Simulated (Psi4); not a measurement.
# DSD-PBEP86/def2-TZVPP (density fitting for correlation) run of CH2Se (methaneselone)

Aim: the vertical singlet–triplet gap of CH2Se (methaneselone) at DSD-PBEP86/def2-TZVPP (density fitting for correlation), from 2 runs. 

The calculation is run with Psi4 1.11.

## (1) Starting point

CH2Se: 4 atoms, total charge 0, spin state singlet. As SMILES, `C=[Se]`. The coordinates come from a PBE0-D4/def2-TZVP relaxation.

Bond lengths: C1–Se2 1.741 Å, C1–H3 1.087 Å, C1–H4 1.087 Å. Angles: Se2–C1–H3 121.8°, Se2–C1–H4 121.8°, H3–C1–H4 116.4°.

## (2) The energy at DSD-PBEP86/def2-TZVPP (density fitting for correlation)

run.py

```python
import psi4

psi4.set_memory(2200000000)
psi4.set_num_threads(1)
psi4.set_output_file('output.dat', False)

molecule = psi4.geometry("""
C     -0.129440    -0.027430    -0.068180
Se     1.384110     0.293380     0.729180
H     -0.586530    -1.013730    -0.053570
H     -0.668140     0.747780    -0.607410
symmetry c1
""")

options = {'basis': 'def2-TZVPP', 'puream': True, 'e_convergence': 1e-09, 'd_convergence': 1e-08, 'scf_type': 'pk', 'dft_radial_points': 99, 'dft_spherical_points': 590, 'num_frozen_docc': 10}
psi4.set_options(options)

result, w = psi4.energy("dsd-pbep86", molecule=molecule, return_wfn=True)
print(f'dsd-pbep86 energy: {result:.10f} Eh')
for k, v in sorted(psi4.core.scalar_variables().items()):
    print(f'{k:45s} {v:18.10f}')
```

Started as:

```
python run.py
```

output.dat, shortened:

```text
[...]
  Running in c1 symmetry.
[...]
  Nuclear repulsion =   82.595050733865449
[...]
  Multiplicity = 1
[...]
  Nalpha       = 21
  Nbeta        = 21
[...]
    Number of basis functions: 107
[...]
   @RKS iter   1: -2439.12002352803938   -2.54873e+00   1.74557e-02 DIIS/ADIIS
[...]
   @RKS iter  11: -2439.69580879712157   -1.11413e-10   9.96088e-09 DIIS
[...]
    Orbital Energies [Eh]
    ---------------------
    Doubly Occupied:
       1A   -458.405253     2A    -59.738859     3A    -53.490172
       4A    -53.489125     5A    -53.487572     6A    -10.941857
       7A     -8.526361     8A     -6.332193     9A     -6.329952
      10A     -6.322420    11A     -2.448159    12A     -2.446869
      13A     -2.439006    14A     -2.436703    15A     -2.435308
      16A     -0.942482    17A     -0.735629    18A     -0.580720
      19A     -0.472428    20A     -0.367116    21A     -0.299700
[...]
  @RKS Final Energy: -2439.69580879712157
   => Energetics <=
    Nuclear Repulsion Energy =             82.5950507338654489
    One-Electron Energy =               -3560.7122299057000419
    Two-Electron Energy =                1064.8488390578945655
    DFT Exchange-Correlation Energy =     -26.4274686831812353
    Empirical Dispersion Energy =           0.0000000000000000
    VV10 Nonlocal Energy =                  0.0000000000000000
    Total Energy =                      -2439.6958087971215718
[...]
 Multipole Moments:
 ------------------------------------------------------------------------------------
     Multipole            Electronic (a.u.)      Nuclear  (a.u.)        Total (a.u.)
 ------------------------------------------------------------------------------------
 L = 1.  Multiply by 2.5417464519 to convert [e a0] to [Debye]
 Dipole X            :          5.3721545           -5.9909817           -0.6188273
 Dipole Y            :          1.1386945           -1.2698650           -0.1311704
 Dipole Z            :          2.8301447           -3.1561600           -0.3260153
 Magnitude           :                                                    0.7116452
[...]
```

On the terminal:

```text
dsd-pbep86 energy: -2439.9240313488 Eh
CURRENT ENERGY                                  -2439.9240313488
CURRENT REFERENCE ENERGY                        -2439.6958087971
DD SOLVATION ENERGY                                 0.0000000000
DFT FUNCTIONAL TOTAL ENERGY                     -2439.6958087971
DFT TOTAL ENERGY                                -2439.9240313488
DFT VV10 ENERGY                                     0.0000000000
DFT XC ENERGY                                     -26.4274686832
DOUBLE-HYBRID CORRECTION ENERGY                    -0.2282225517
DSD-PBEP86 DOUBLE-HYBRID CORRECTION ENERGY         -0.2282225517
DSD-PBEP86 TOTAL ENERGY                         -2439.9240313488
GRID ELECTRONS ALPHA                               20.9999999974
GRID ELECTRONS BETA                                20.9999999974
GRID ELECTRONS TOTAL                               41.9999999948
NUCLEAR REPULSION ENERGY                           82.5950507339
ONE-ELECTRON ENERGY                             -3560.7122299057
PCM POLARIZATION ENERGY                             0.0000000000
PE ENERGY                                           0.0000000000
SCF ITERATION ENERGY                            -2439.6958087971
SCF ITERATIONS                                     11.0000000000
SCF TOTAL ENERGY                                -2439.6958087971
TWO-ELECTRON ENERGY                              1064.8488390579
XC GRID RADIAL POINTS                              99.0000000000
XC GRID SPHERICAL POINTS                          590.0000000000
XC GRID TOTAL POINTS                           221768.0000000000
```

Run time: 11 s. Hardware: 1 thread of AMD EPYC 7R43 (Zen 3), shared host; peak memory 0.8 GiB.

## (3) The triplet, same level

job.json

```json
{
 "schema_name": "qcschema_input",
 "schema_version": 1,
 "molecule": {
  "schema_name": "qcschema_molecule",
  "schema_version": 2,
  "symbols": ["C", "Se", "H", "H"],
  "geometry": [-0.24460615, -0.05183519, -0.12884153, 2.61558883, 0.55440785, 1.3779505, -1.10838106, -1.91567206, -0.10123263, -1.26260161, 1.4130994, -1.14783855],
  "molecular_charge": 0,
  "molecular_multiplicity": 3,
  "fix_symmetry": "c1"
 },
 "driver": "energy",
 "model": {
  "method": "dsd-pbep86",
  "basis": "def2-TZVPP"
 },
 "keywords": {
  "reference": "uks",
  "puream": true,
  "e_convergence": 1e-09,
  "d_convergence": 1e-08,
  "scf_type": "pk",
  "dft_radial_points": 99,
  "dft_spherical_points": 590,
  "num_frozen_docc": 10,
  "maxiter": 100
 }
}
```

Started as:

```
psi4 --qcschema job.json -n 1 --memory 2200MB
```

stdout, shortened:

```text
[...]
  Running in c1 symmetry.
[...]
  Nuclear repulsion =   82.595050638691120
[...]
  Multiplicity = 3
[...]
  Nalpha       = 22
  Nbeta        = 20
[...]
    Number of basis functions: 107
[...]
   @UKS iter   1: -2439.14843096397635   -2.57713e+00   1.68365e-02 DIIS/ADIIS
[...]
   @UKS iter  13: -2439.66070207917983   -1.59162e-11   7.28689e-09 DIIS
[...]
   @S^2 Observed:                2.018890448E+00
[...]
    Orbital Energies [Eh]
    ---------------------
    Alpha Occupied:
       1A   -458.431881     2A    -59.764591     3A    -53.518861
       4A    -53.514004     5A    -53.513883     6A    -10.881105
       7A     -8.554773     8A     -6.366704     9A     -6.354126
      10A     -6.351451    11A     -2.475693    12A     -2.473562
      13A     -2.469161    14A     -2.463001    15A     -2.462853
      16A     -0.966156    17A     -0.760732    18A     -0.568040
      19A     -0.483393    20A     -0.431513    21A     -0.372841
      22A     -0.260632
    Alpha Virtual:
      23A      0.105897    24A      0.148333    25A      0.164514
[...]
  @UKS Final Energy: -2439.66070207917983
   => Energetics <=
    Nuclear Repulsion Energy =             82.5950506386911201
    One-Electron Energy =               -3560.1180234385265067
    Two-Electron Energy =                1064.3012608889821422
    DFT Exchange-Correlation Energy =     -26.4389901683268747
    Empirical Dispersion Energy =           0.0000000000000000
    VV10 Nonlocal Energy =                  0.0000000000000000
    Total Energy =                      -2439.6607020791798277
[...]
 Multipole Moments:
 ------------------------------------------------------------------------------------
     Multipole            Electronic (a.u.)      Nuclear  (a.u.)        Total (a.u.)
 ------------------------------------------------------------------------------------
 L = 1.  Multiply by 2.5417464519 to convert [e a0] to [Debye]
 Dipole X            :          5.7728809           -5.9909817           -0.2181008
 Dipole Y            :          1.2236330           -1.2698649           -0.0462319
 Dipole Z            :          3.0412520           -3.1561601           -0.1149081
 Magnitude           :                                                    0.2508171
[...]
```

The result, in JSON:

```text
{
 "driver": "energy",
 "model": {
  "method": "dsd-pbep86",
  "basis": "def2-TZVPP"
 },
 "success": true,
 "return_result": -2439.866833193131,
 "properties": {
  "calcinfo_nbasis": 107,
  "calcinfo_nmo": 107,
  "calcinfo_nalpha": 22,
  "calcinfo_nbeta": 20,
  "calcinfo_natom": 4,
  "nuclear_repulsion_energy": 82.59505063869112,
  "return_energy": -2439.866833193131,
  "scf_one_electron_energy": -3560.1180234385265,
  "scf_two_electron_energy": 1064.3012608889821,
  "scf_xc_energy": -26.438990168326875,
  "scf_dipole_moment": [-0.21810084458968682, -0.04623191327032394, -0.11490810087060321],
  "scf_total_energy": -2439.66070207918,
  "scf_iterations": 13
 }
}
```

It took 19 s on 1 thread of AMD EPYC 7R43 (Zen 3), shared host; peak memory 0.8 GiB.

## (4) Outcome

At DSD-PBEP86/def2-TZVPP (density fitting for correlation), 10 core orbitals frozen:

```
                                                         quantity           value
                                            singlet: total energy  -2439.92403 Eh
                       singlet: HOMO energy (SCF part's orbitals)        -8.16 eV
                       singlet: LUMO energy (SCF part's orbitals)        -0.65 eV
                     singlet: HOMO–LUMO gap (SCF part's orbitals)         7.51 eV
                                            triplet: total energy  -2439.86683 Eh
triplet: HOMO energy (SCF part's orbitals) (highest over α and β)        -7.09 eV
 triplet: LUMO energy (SCF part's orbitals) (lowest over α and β)        -1.59 eV
                                                    triplet: ⟨S²⟩           2.019
                 vertical energy of the triplet above the singlet        1.556 eV
```

At this shape the triplet lies 1.56 eV (36 kcal/mol) above the singlet.
